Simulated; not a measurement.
# WSe: a scan of the volume, part 2 of 4

Aim, for WSe: follow energy and moments against volume.

DFT PBE+U, scalar-relativistic, plane waves, PAW.

### 4 V/V0 = 0.92, start: ferromagnetic

input.yaml

```yaml
crystal:
  lattice:
    - [0.0, 3.0377722948, 3.0377722948]
    - [3.0377722948, 0.0, 3.0377722948]
    - [3.0377722948, 3.0377722948, 0.0]
  atoms:
    - { symbol: W, position: [0.0, 0.0, 0.0], spin: 1.0 }
    - { symbol: Se, position: [0.25, 0.25, 0.25] }
basis:
  ecutwfc: 420
kpoints:
  mp_grid: { grid: [12, 12, 12] }
hamiltonian:
  xc: pbe
  hubbard: { sites: [{ species: W, l: d, u_eff: 6.2 }] }
scf:
  occupations: { method: gaussian, width: 0.1 }
output:
  forces: true
  stress: true
  eigenvalues: true
  populations: true
magnetization:
  spin_polarized: true
```

The run is started by

```bash
> dft run input.yaml --threads 1 --pin off --max-ram 2560MiB --backend cpu --events-out ev --progress --plain --runs-dir out
```

Log:

```text
Warning: RAYON_NUM_THREADS=1 ignored (pool sized by the plan → 1); use --threads N
W: projections on atomic orbitals take those of the free atom [Kr 4d10 4f14] 5s2 5p6 5d4 6s2, of charge +0.00 (hamiltonian.pseudopotentials.projection_atoms); the dataset's partial waves leave at most 6.5e-5 of an orbital's norm unspanned inside its sphere
Se: projections on atomic orbitals take those of the free atom [Ar] 3d10 4s2 4p4, of charge +0.00 (hamiltonian.pseudopotentials.projection_atoms); the dataset's partial waves leave at most 2.3e-6 of an orbital's norm unspanned inside its sphere
Engine: dft, x86_64-unknown-linux-gnu
Pseudopotentials: kind: paw
Pseudopotential: W, paw, valence charge 14, recommended cutoff 420 eV (normal), W.paw
Pseudopotential: Se, paw, valence charge 16, recommended cutoff 420 eV (normal), Se.paw
Functional definition: PBE
  parameter kappa = 0.804
  parameter beta = 0.06672455060314922
  exchange = pbe_x(kappa = kappa, mu = beta*pi^2/3)
  correlation = pbe_c(beta = beta)
Crystal: 2 atoms, lattice volume = 56.065 Å³
Basis set: ecut = 420 eV, 1067 PW (Γ), exchange–correlation on 60×60×60 points (8 copies of the dense FFT grid, shifted against one another)
Bands: 20, of which v1, the nominal top of the filled ones, is band 15 counted from 1 (14 counted from 0)
Symmetry: 24 space group operations
Space group: F-43m (ITA 216), of the structure as read, at distance tolerance 3.8e-5 Å
Magnetic group: BNS 216.74 (UNI 1576), of the structure as read, at distance tolerance 3.8e-5 Å
k-points: 72 of 1728 (time reversal used)
Non-local potential: W, projectors of the file, l = 0: 3, l = 1: 2, l = 2: 2, l = 3: 1
Non-local potential: Se, projectors of the file, l = 0: 2, l = 1: 2, l = 2: 3, l = 3: 1
PAW form: soft (Blöchl's): semilocal exchange-correlation on the pseudo side does not see the compensation charge
PAW one-centre angular grid: W, 590 points (default); XC on 64 Gauss nodes
PAW one-centre angular grid: Se, 590 points (default); XC on 64 Gauss nodes
Initial density: superposition of atomic densities (chi_scale 0.1, normalization cell)
Starting moments: Σ|m| = 1 μB on 1 of 2 sites
Initial wavefunctions: pseudopotential atomic-orbital guess
Functional: x = pbe(κ = 0.804, μ = 0.2195149727645171), c = pbe(β = 0.06672455060314922)
iter 1 solved again at ethr=1.28e-3 eV; its pass at ethr=3.10e-3 eV (dr2=3.85e-1 eV) is discarded
SCF iter   1: F=—  HF=-15843.868345 eV  |F-HF|=—  |Δ(HF+E_count)|=         —  Δρ=2.94e-2 (↑2.50e-2 ↓2.94e-2)  dr2=3.86e-1  dr2_m=2.93e-1  M=2.192 μB ∫|m|=2.287 μB  β_m=1.00  ethr=1.28e-3  ⟨swp⟩=1.0  Hψ=17781  notcnv=0
preconditioner: auto → Kerker (q_TF=auto, 2.458 Å⁻¹)  [metal: Δε(μ)=0.003 eV  Ē_g=7.788 eV  σ=0.100 eV  W_gap=0.02  n_scr=14 (ndim 8)  ℏωp=17.2 eV  f_vac=0.021  D(μ)=3.38/eV (n_scr^D=26)]
spin=Collinear: Kerker preconditioning applied to the charge; magnetization (m = ρ↑ − ρ↓) channel mixes plain (no charge-response kernel on spin).
SCF iter   2: F=—  HF=-15845.095871 eV  |F-HF|=—  |Δ(HF+E_count)|=    1.23e0  Δρ=2.15e-2 (↑2.12e-2 ↓2.15e-2)  dr2=1.74e-1  dr2_m=1.94e-1  M=3.218 μB ∫|m|=3.386 μB  β_m=1.00  ethr=1.28e-3  ⟨swp⟩=2.0  Hψ=4595  notcnv=0
SCF iter   3: F=—  HF=-15846.128982 eV  |F-HF|=—  |Δ(HF+E_count)|=    1.03e0  Δρ=1.78e-2 (↑1.78e-2 ↓1.35e-2)  dr2=1.96e-1  dr2_m=1.01e-1  M=3.986 μB ∫|m|=4.211 μB  β_m=1.00  ethr=5.79e-4  ⟨swp⟩=2.1  Hψ=4660  notcnv=0  defer=38
SCF iter   4: F=—  HF=-15846.894557 eV  |F-HF|=—  |Δ(HF+E_count)|=   7.66e-1  Δρ=7.24e-3 (↑7.24e-3 ↓6.14e-3)  dr2=1.32e-1  dr2_m=6.54e-3  M=4.000 μB ∫|m|=4.381 μB  β_m=1.00  ethr=5.79e-4  ⟨swp⟩=2.1  Hψ=4209  notcnv=0  defer=61
SCF iter   5: F=—  HF=-15847.243991 eV  |F-HF|=—  |Δ(HF+E_count)|=   3.49e-1  Δρ=4.04e-3 (↑4.04e-3 ↓2.59e-3)  dr2=2.49e-2  dr2_m=1.63e-3  M=4.000 μB ∫|m|=4.456 μB  β_m=0.30  ethr=4.40e-4  ⟨swp⟩=2.6  Hψ=5707  notcnv=0  defer=63
SCF iter   6: F=—  HF=-15847.439399 eV  |F-HF|=—  |Δ(HF+E_count)|=   1.95e-1  Δρ=2.68e-3 (↑2.68e-3 ↓2.28e-3)  dr2=5.42e-3  dr2_m=1.83e-3  M=4.000 μB ∫|m|=4.507 μB  β_m=1.00  ethr=8.29e-5  ⟨swp⟩=1.5  Hψ=3281  notcnv=0  defer=63
SCF iter   7: F=—  HF=-15847.557545 eV  |F-HF|=—  |Δ(HF+E_count)|=   1.18e-1  Δρ=2.73e-3 (↑2.73e-3 ↓8.64e-4)  dr2=9.03e-3  dr2_m=1.19e-3  M=4.000 μB ∫|m|=4.571 μB  β_m=1.00  ethr=1.81e-5  ⟨swp⟩=2.0  Hψ=5388  notcnv=0  defer=65
SCF iter   8: F=—  HF=-15847.618807 eV  |F-HF|=—  |Δ(HF+E_count)|=   6.13e-2  Δρ=7.92e-4 (↑7.92e-4 ↓5.54e-4)  dr2=8.54e-4  dr2_m=1.31e-4  M=4.000 μB ∫|m|=4.599 μB  β_m=1.00  ethr=1.81e-5  ⟨swp⟩=2.0  Hψ=4438  notcnv=0  defer=65
SCF iter   9: F=—  HF=-15847.652610 eV  |F-HF|=—  |Δ(HF+E_count)|=   3.38e-2  Δρ=5.12e-4 (↑5.12e-4 ↓3.58e-4)  dr2=1.99e-4  dr2_m=6.45e-5  M=4.000 μB ∫|m|=4.618 μB  β_m=0.30  ethr=2.85e-6  ⟨swp⟩=2.2  Hψ=4845  notcnv=0  defer=65
Mixer restart at iter 9: flushing history
spin-set hold released at iteration 9 (site moments contracting): the magnetisation degrees of freedom join the quasi-Newton model from the next iteration; the mixer history was flushed
SCF iter  10: F=—  HF=-15847.670972 eV  |F-HF|=—  |Δ(HF+E_count)|=   1.84e-2  Δρ=7.87e-4 (↑7.87e-4 ↓3.72e-4)  dr2=4.28e-4  dr2_m=1.44e-4  M=4.000 μB ∫|m|=4.631 μB  β_m=0.65  ethr=6.62e-7  ⟨swp⟩=2.1  Hψ=3685  notcnv=0  defer=65
SCF iter  11: F=—  HF=-15847.693300 eV  |F-HF|=—  |Δ(HF+E_count)|=   2.23e-2  Δρ=6.54e-4 (↑6.54e-4 ↓2.67e-4)  dr2=4.44e-4  dr2_m=7.29e-5  M=4.000 μB ∫|m|=4.671 μB  β_m=0.82  ethr=6.62e-7  ⟨swp⟩=2.7  Hψ=5575  notcnv=0  defer=67
SCF iter  12: F=—  HF=-15847.693291 eV  |F-HF|=—  |Δ(HF+E_count)|=   8.47e-6  Δρ=1.21e-4 (↑1.21e-4 ↓1.12e-4)  dr2=3.08e-5  dr2_m=2.41e-6  M=4.000 μB ∫|m|=4.674 μB  β_m=0.80  ethr=6.62e-7  ⟨swp⟩=2.0  Hψ=5105  notcnv=0  defer=66
SCF iter  13: F=—  HF=-15847.693292 eV  |F-HF|=—  |Δ(HF+E_count)|=   1.03e-6  Δρ=6.08e-5 (↑6.01e-5 ↓6.08e-5)  dr2=9.22e-6  dr2_m=4.62e-7  M=4.000 μB ∫|m|=4.674 μB  β_m=0.83  ethr=1.03e-7  ⟨swp⟩=2.0  Hψ=4891  notcnv=0  defer=76
SCF iter  14: F=—  HF=-15847.693295 eV  |F-HF|=—  |Δ(HF+E_count)|=   3.34e-6  Δρ=2.58e-5 (↑2.50e-5 ↓2.58e-5)  dr2=2.94e-6  dr2_m=1.76e-8  M=4.000 μB ∫|m|=4.674 μB  β_m=0.92  ethr=3.07e-8  ⟨swp⟩=2.0  Hψ=4704  notcnv=0  defer=76
SCF iter  15: F=—  HF=-15847.693298 eV  |F-HF|=—  |Δ(HF+E_count)|=   2.69e-6  Δρ=9.67e-6 (↑9.62e-6 ↓9.67e-6)  dr2=4.88e-7  dr2_m=1.45e-9  M=4.000 μB ∫|m|=4.674 μB  β_m=0.96  ethr=9.80e-9  ⟨swp⟩=2.0  Hψ=3483  notcnv=0  defer=76
SCF iter  16: F=-15847.693299 eV  HF=-15847.693299 eV  |F-HF|=2.83e-8  |Δ(HF+E_count)|=   6.88e-7  Δρ=2.42e-6 (↑2.42e-6 ↓2.07e-6)  dr2=1.27e-8  dr2_m=4.94e-10  M=4.000 μB ∫|m|=4.674 μB  ethr=3.33e-10  ⟨swp⟩=4.6  Hψ=10861  notcnv=0
SCF 1 converged in 16 iterations: F = -15847.693299 eV  dr2 = 1.27e-8
SCF converged after 16 iterations
Magnetization: 4.0000 μB (17.0000 up, 13.0000 down)
Absolute magnetization: 4.6496 μB (∫|ρ↑−ρ↓|, with the PAW one-centre terms)
Spin contamination: 0.2349 ħ² per cell (⟨S²⟩ above its minimum at these occupations)
Per-site moments (μB) at R_I (Å): [(2.8201270995802936, 1.0852000410113571), (-0.28170840633593197, 1.0852000410113571)]
Free energy (F): -15847.693299 eV
Harris-Foulkes:  -15847.693299 eV  (|F-HF|=2.83e-8)
Internal energy: -15847.688182 eV  (E = F + TS)
E sigma→0 (E₀):  -15847.690740 eV
Entropy (-TS):   -0.005117 eV (-2.558 meV/atom)
Fermi energy:    9.317085 eV
--- Per-component energies (eV) ---
  E_band       = -637.576011
  E_kinetic    = 571.396431
  E_local      = -3843.946844  (includes V_loc(G=0)·N_el)
  E_nonlocal   = -589.433469
  E_hartree    = 1739.453842
  E_xc         = -369.488476
  E_vxc        = -334.861604  (∫ρ·V_xc dr)
  E_hubbard    = 2.351818  (on-site DFT+U / exact-exchange correction)
  E_vhub       = -10.074192  (the Hubbard potential's part of the band-sum identity)
  E_paw        = -10476.424209  (= ΣΔE_a)
  E_vpaw       = 90.436195  (= ΣTr[D̂ρ^β])
  E_aug_tail   = -0.000652  (compensation charges beyond the density's cutoff)
  E_ewald      = -2881.596622
  E_smearing   = -0.005117  (= −TS)
  E_closure    = 0.000000  (closes the sum)
  Σ components = -15847.693299   (vs F -15847.693299, Δ=0.00e0)
--- Forces (eV/Å), atoms counted from 1 ---
  atom   1  W      0.00000000    -0.00000000     0.00000000
  atom   2  Se    -0.00000000    -0.00000000    -0.00000000
  max |Σ_I F_I| component: 2.83e-17 eV/Å
--- Stress (GPa, compression-positive) ---
        5.106395       0.000000       0.000000
       -0.000000       5.106395      -0.000000
        0.000000      -0.000000       5.106395
  P = ⅓ Tr σ = 5.1064 GPa (51.064 kbar)
--- Band table (eV; the first three rows and the last of 144) ---
  k-point 0 ↑: bands = ["-64.5588", "-38.8854", "-38.8854", "-38.8854", "-38.8787", "-38.8787", "-29.1409", "-29.1409", "-29.1409", "-4.7085", "3.7048", "3.7048", "3.7048", "5.5743", "5.5743", "8.7427", "11.6892", "11.6892", "11.6892", "15.2522"]
  k-point 1 ↑: bands = ["-64.5588", "-38.8854", "-38.8854", "-38.8854", "-38.8787", "-38.8787", "-29.1420", "-29.1411", "-29.1411", "-4.6831", "3.6495", "3.7345", "3.7345", "5.5642", "5.5642", "8.9002", "11.4257", "11.5973", "11.5973", "15.0034"]
  k-point 2 ↑: bands = ["-64.5588", "-38.8854", "-38.8854", "-38.8852", "-38.8786", "-38.8786", "-29.1452", "-29.1416", "-29.1416", "-4.6146", "3.5399", "3.8075", "3.8075", "5.5592", "5.5592", "9.1675", "10.8520", "11.3200", "11.3200", "14.6455"]
  k-point 71 ↓: bands = ["-63.0535", "-38.9371", "-38.9370", "-38.9369", "-38.9322", "-38.9321", "-27.1017", "-27.0954", "-27.0932", "-4.0599", "4.8282", "5.4436", "5.9564", "11.8919", "13.0589", "13.9565", "14.1625", "15.2946", "16.1915", "16.8915"]
Occupation matrices written to <dir>
--- Löwdin populations: 2 sites ---
  site symbol       q [e]    m [muB]
     0      W     13.3951     4.3109
     1     Se     16.4356    -0.4466
  spilling = 0.005644 (of n_electrons = 30.000000)
```

Run time: 34 s. Hardware: 1 thread of Intel Xeon Platinum 8259CL at 2.50GHz (Skylake/Cascade Lake), shared host; peak memory 0.54 GiB.

This run gives -7923.8454 eV/atom at zero smearing, pressure 5.11 GPa and no gap on the mesh. Site moments in spheres: W +2.82, Se -0.28 μB; cell moment 4.00 μB. The log warns that the count of filled bands differs between k-points.

### 5 V/V0 = 0.96, start: ferromagnetic

Edit input.yaml of step 4 so:

```diff
@@ -2,5 +2,5 @@
   lattice:
-    - [0.0, 3.0377722948, 3.0377722948]
-    - [3.0377722948, 0.0, 3.0377722948]
-    - [3.0377722948, 3.0377722948, 0.0]
+    - [0.0, 3.0811749058, 3.0811749058]
+    - [3.0811749058, 0.0, 3.0811749058]
+    - [3.0811749058, 3.0811749058, 0.0]
   atoms:
```

The run is started by

```bash
> dft run input.yaml --threads 1 --pin off --max-ram 2560MiB --backend cpu --events-out ev --progress --plain --runs-dir out
```

Log:

```text
Warning: RAYON_NUM_THREADS=1 ignored (pool sized by the plan → 1); use --threads N
W: projections on atomic orbitals take those of the free atom [Kr 4d10 4f14] 5s2 5p6 5d4 6s2, of charge +0.00 (hamiltonian.pseudopotentials.projection_atoms); the dataset's partial waves leave at most 6.5e-5 of an orbital's norm unspanned inside its sphere
Se: projections on atomic orbitals take those of the free atom [Ar] 3d10 4s2 4p4, of charge +0.00 (hamiltonian.pseudopotentials.projection_atoms); the dataset's partial waves leave at most 2.3e-6 of an orbital's norm unspanned inside its sphere
[... 9 set-up lines as earlier in the session ...]
Crystal: 2 atoms, lattice volume = 58.503 Å³
Basis set: ecut = 420 eV, 1139 PW (Γ), exchange–correlation on 60×60×60 points (8 copies of the dense FFT grid, shifted against one another)
Bands: 20, of which v1, the nominal top of the filled ones, is band 15 counted from 1 (14 counted from 0)
[... 1 set-up line as earlier in the session ...]
Space group: F-43m (ITA 216), of the structure as read, at distance tolerance 3.9e-5 Å
Magnetic group: BNS 216.74 (UNI 1576), of the structure as read, at distance tolerance 3.9e-5 Å
k-points: 72 of 1728 (time reversal used)
[... 6 set-up lines as earlier in the session ...]
Starting moments: Σ|m| = 1 μB on 1 of 2 sites
[... 2 set-up lines as earlier in the session ...]
iter 1 solved again at ethr=1.33e-3 eV; its pass at ethr=3.10e-3 eV (dr2=3.98e-1 eV) is discarded
SCF iter   1: F=—  HF=-15843.711739 eV  |F-HF|=—  |Δ(HF+E_count)|=         —  Δρ=3.19e-2 (↑2.59e-2 ↓3.19e-2)  dr2=4.00e-1  dr2_m=3.68e-1  M=2.412 μB ∫|m|=2.497 μB  β_m=1.00  ethr=1.33e-3  ⟨swp⟩=1.0  Hψ=17783  notcnv=0
preconditioner: auto → Kerker (q_TF=auto, 2.441 Å⁻¹)  [metal: Δε(μ)=0.009 eV  Ē_g=7.574 eV  σ=0.100 eV  W_gap=0.05  n_scr=14 (ndim 8)  ℏωp=16.8 eV  f_vac=0.031  D(μ)=3.48/eV (n_scr^D=26)]
spin=Collinear: Kerker preconditioning applied to the charge; magnetization (m = ρ↑ − ρ↓) channel mixes plain (no charge-response kernel on spin).
SCF iter   2: F=—  HF=-15845.157440 eV  |F-HF|=—  |Δ(HF+E_count)|=    1.45e0  Δρ=2.27e-2 (↑2.27e-2 ↓2.24e-2)  dr2=1.91e-1  dr2_m=2.34e-1  M=3.560 μB ∫|m|=3.727 μB  β_m=1.00  ethr=1.33e-3  ⟨swp⟩=2.0  Hψ=4602  notcnv=0
SCF iter   3: F=—  HF=-15846.358054 eV  |F-HF|=—  |Δ(HF+E_count)|=    1.20e0  Δρ=1.34e-2 (↑1.34e-2 ↓1.05e-2)  dr2=2.00e-1  dr2_m=4.77e-2  M=4.000 μB ∫|m|=4.303 μB  β_m=1.00  ethr=6.36e-4  ⟨swp⟩=2.2  Hψ=4694  notcnv=0  defer=39
SCF iter   4: F=—  HF=-15846.988558 eV  |F-HF|=—  |Δ(HF+E_count)|=   6.31e-1  Δρ=4.12e-3 (↑4.12e-3 ↓3.57e-3)  dr2=3.07e-2  dr2_m=3.24e-3  M=4.000 μB ∫|m|=4.436 μB  β_m=1.00  ethr=6.36e-4  ⟨swp⟩=2.2  Hψ=4681  notcnv=0  defer=58
SCF iter   5: F=—  HF=-15847.328063 eV  |F-HF|=—  |Δ(HF+E_count)|=   3.40e-1  Δρ=2.79e-3 (↑2.59e-3 ↓2.79e-3)  dr2=7.51e-3  dr2_m=1.95e-3  M=4.000 μB ∫|m|=4.530 μB  β_m=1.00  ethr=1.02e-4  ⟨swp⟩=1.6  Hψ=4033  notcnv=0  defer=64
SCF iter   6: F=—  HF=-15847.522570 eV  |F-HF|=—  |Δ(HF+E_count)|=   1.95e-1  Δρ=3.19e-3 (↑3.19e-3 ↓9.22e-4)  dr2=1.33e-2  dr2_m=1.67e-3  M=4.000 μB ∫|m|=4.602 μB  β_m=1.00  ethr=2.50e-5  ⟨swp⟩=2.0  Hψ=5144  notcnv=0  defer=64
SCF iter   7: F=—  HF=-15847.625059 eV  |F-HF|=—  |Δ(HF+E_count)|=   1.02e-1  Δρ=1.04e-3 (↑1.04e-3 ↓6.84e-4)  dr2=1.87e-3  dr2_m=2.14e-4  M=4.000 μB ∫|m|=4.636 μB  β_m=1.00  ethr=2.50e-5  ⟨swp⟩=2.1  Hψ=4454  notcnv=0  defer=64
SCF iter   8: F=—  HF=-15847.681451 eV  |F-HF|=—  |Δ(HF+E_count)|=   5.64e-2  Δρ=8.72e-4 (↑8.72e-4 ↓4.52e-4)  dr2=9.94e-4  dr2_m=1.37e-4  M=4.000 μB ∫|m|=4.663 μB  β_m=0.30  ethr=6.23e-6  ⟨swp⟩=2.0  Hψ=3758  notcnv=0  defer=64
Mixer restart at iter 8: flushing history
spin-set hold released at iteration 8 (site moments contracting): the magnetisation degrees of freedom join the quasi-Newton model from the next iteration; the mixer history was flushed
SCF iter   9: F=—  HF=-15847.712194 eV  |F-HF|=—  |Δ(HF+E_count)|=   3.07e-2  Δρ=1.20e-3 (↑1.20e-3 ↓4.43e-4)  dr2=1.60e-3  dr2_m=2.67e-4  M=4.000 μB ∫|m|=4.680 μB  β_m=0.65  ethr=3.31e-6  ⟨swp⟩=2.0  Hψ=3402  notcnv=0  defer=64
SCF iter  10: F=—  HF=-15847.748550 eV  |F-HF|=—  |Δ(HF+E_count)|=   3.64e-2  Δρ=7.64e-4 (↑7.64e-4 ↓3.66e-4)  dr2=8.16e-4  dr2_m=9.51e-5  M=4.000 μB ∫|m|=4.731 μB  β_m=0.81  ethr=3.31e-6  ⟨swp⟩=2.3  Hψ=5107  notcnv=0  defer=66
SCF iter  11: F=—  HF=-15847.748529 eV  |F-HF|=—  |Δ(HF+E_count)|=   2.18e-5  Δρ=1.65e-4 (↑1.65e-4 ↓1.58e-4)  dr2=6.81e-5  dr2_m=4.48e-6  M=4.000 μB ∫|m|=4.734 μB  β_m=0.82  ethr=2.72e-6  ⟨swp⟩=2.5  Hψ=5188  notcnv=0  defer=66
SCF iter  12: F=—  HF=-15847.748543 eV  |F-HF|=—  |Δ(HF+E_count)|=   1.39e-5  Δρ=8.30e-5 (↑8.30e-5 ↓8.13e-5)  dr2=2.21e-5  dr2_m=6.93e-7  M=4.000 μB ∫|m|=4.734 μB  β_m=0.84  ethr=2.27e-7  ⟨swp⟩=2.0  Hψ=4881  notcnv=0  defer=70
SCF iter  13: F=—  HF=-15847.748553 eV  |F-HF|=—  |Δ(HF+E_count)|=   1.00e-5  Δρ=3.50e-5 (↑3.50e-5 ↓3.45e-5)  dr2=6.32e-6  dr2_m=9.65e-9  M=4.000 μB ∫|m|=4.735 μB  β_m=0.92  ethr=7.38e-8  ⟨swp⟩=2.0  Hψ=4792  notcnv=0  defer=70
SCF iter  14: F=—  HF=-15847.748560 eV  |F-HF|=—  |Δ(HF+E_count)|=   7.26e-6  Δρ=1.32e-5 (↑1.30e-5 ↓1.32e-5)  dr2=8.61e-7  dr2_m=6.68e-9  M=4.000 μB ∫|m|=4.735 μB  β_m=0.96  ethr=2.11e-8  ⟨swp⟩=2.0  Hψ=3535  notcnv=0  defer=70
SCF iter  15: F=-15847.748561 eV  HF=-15847.748561 eV  |F-HF|=7.27e-8  |Δ(HF+E_count)|=   1.51e-6  Δρ=3.55e-6 (↑3.55e-6 ↓3.13e-6)  dr2=2.94e-8  dr2_m=1.05e-9  M=4.000 μB ∫|m|=4.735 μB  ethr=3.33e-10  ⟨swp⟩=5.3  Hψ=12292  notcnv=0
SCF 1 converged in 15 iterations: F = -15847.748561 eV  dr2 = 2.94e-8
SCF converged after 15 iterations
Magnetization: 4.0000 μB (17.0000 up, 13.0000 down)
Absolute magnetization: 4.7100 μB (∫|ρ↑−ρ↓|, with the PAW one-centre terms)
Spin contamination: 0.2551 ħ² per cell (⟨S²⟩ above its minimum at these occupations)
Per-site moments (μB) at R_I (Å): [(2.892247770652042, 1.1007049935444442), (-0.3091271100080559, 1.1007049935444442)]
Free energy (F): -15847.748561 eV
Harris-Foulkes:  -15847.748561 eV  (|F-HF|=7.27e-8)
Internal energy: -15847.743880 eV  (E = F + TS)
E sigma→0 (E₀):  -15847.746221 eV
Entropy (-TS):   -0.004682 eV (-2.341 meV/atom)
Fermi energy:    8.633744 eV
--- Per-component energies (eV) ---
  E_band       = -653.522260
  E_kinetic    = 569.922562
  E_local      = -3908.384191  (includes V_loc(G=0)·N_el)
  E_nonlocal   = -589.313892
  E_hartree    = 1764.090628
  E_xc         = -368.845660
  E_vxc        = -334.004579  (∫ρ·V_xc dr)
  E_hubbard    = 2.263668  (on-site DFT+U / exact-exchange correction)
  E_vhub       = -10.207436  (the Hubbard potential's part of the band-sum identity)
  E_paw        = -10476.470989  (= ΣΔE_a)
  E_vpaw       = 90.282665  (= ΣTr[D̂ρ^β])
  E_aug_tail   = -0.000659  (compensation charges beyond the density's cutoff)
  E_ewald      = -2841.005347
  E_smearing   = -0.004682  (= −TS)
  E_closure    = -0.000000  (closes the sum)
  Σ components = -15847.748561   (vs F -15847.748561, Δ=0.00e0)
--- Forces (eV/Å), atoms counted from 1 ---
  atom   1  W      0.00000000    -0.00000000    -0.00000000
  atom   2  Se    -0.00000000     0.00000000     0.00000000
  max |Σ_I F_I| component: 1.62e-17 eV/Å
--- Stress (GPa, compression-positive) ---
        2.265104      -0.000000       0.000000
       -0.000000       2.265104      -0.000000
       -0.000000      -0.000000       2.265104
  P = ⅓ Tr σ = 2.2651 GPa (22.651 kbar)
--- Band table (eV; the first three rows and the last of 144) ---
  k-point 0 ↑: bands = ["-65.1416", "-39.4342", "-39.4342", "-39.4342", "-39.4285", "-39.4285", "-29.7149", "-29.7149", "-29.7149", "-5.0911", "3.3007", "3.3007", "3.3007", "5.0386", "5.0386", "8.0692", "10.8966", "10.8966", "10.8966", "14.5592"]
  k-point 1 ↑: bands = ["-65.1416", "-39.4342", "-39.4342", "-39.4341", "-39.4285", "-39.4285", "-29.7159", "-29.7151", "-29.7151", "-5.0685", "3.2489", "3.3287", "3.3287", "5.0301", "5.0301", "8.2118", "10.6598", "10.8077", "10.8077", "14.3193"]
  k-point 2 ↑: bands = ["-65.1417", "-39.4342", "-39.4342", "-39.4340", "-39.4284", "-39.4284", "-29.7183", "-29.7155", "-29.7155", "-5.0078", "3.1468", "3.3973", "3.3973", "5.0279", "5.0279", "8.4412", "10.1531", "10.5438", "10.5438", "13.9756"]
  k-point 71 ↓: bands = ["-63.6257", "-39.4892", "-39.4891", "-39.4890", "-39.4851", "-39.4850", "-27.6578", "-27.6529", "-27.6511", "-4.5640", "4.3737", "4.9920", "5.4549", "11.4662", "12.5859", "13.3757", "13.6286", "14.6948", "15.3725", "16.1595"]
Occupation matrices written to <dir>
--- Löwdin populations: 2 sites ---
  site symbol       q [e]    m [muB]
     0      W     13.3921     4.3550
     1     Se     16.4461    -0.4824
  spilling = 0.005393 (of n_electrons = 30.000000)
```

Run time: 33 s. Hardware: 1 thread of Intel Xeon Platinum 8259CL at 2.50GHz (Skylake/Cascade Lake), shared host; peak memory 0.57 GiB.

This run gives -7923.8731 eV/atom at zero smearing, pressure 2.27 GPa and no gap on the mesh. Site moments in spheres: W +2.89, Se -0.31 μB; cell moment 4.00 μB. The log warns that the count of filled bands differs between k-points.

(Continued in part 3 of 4.)
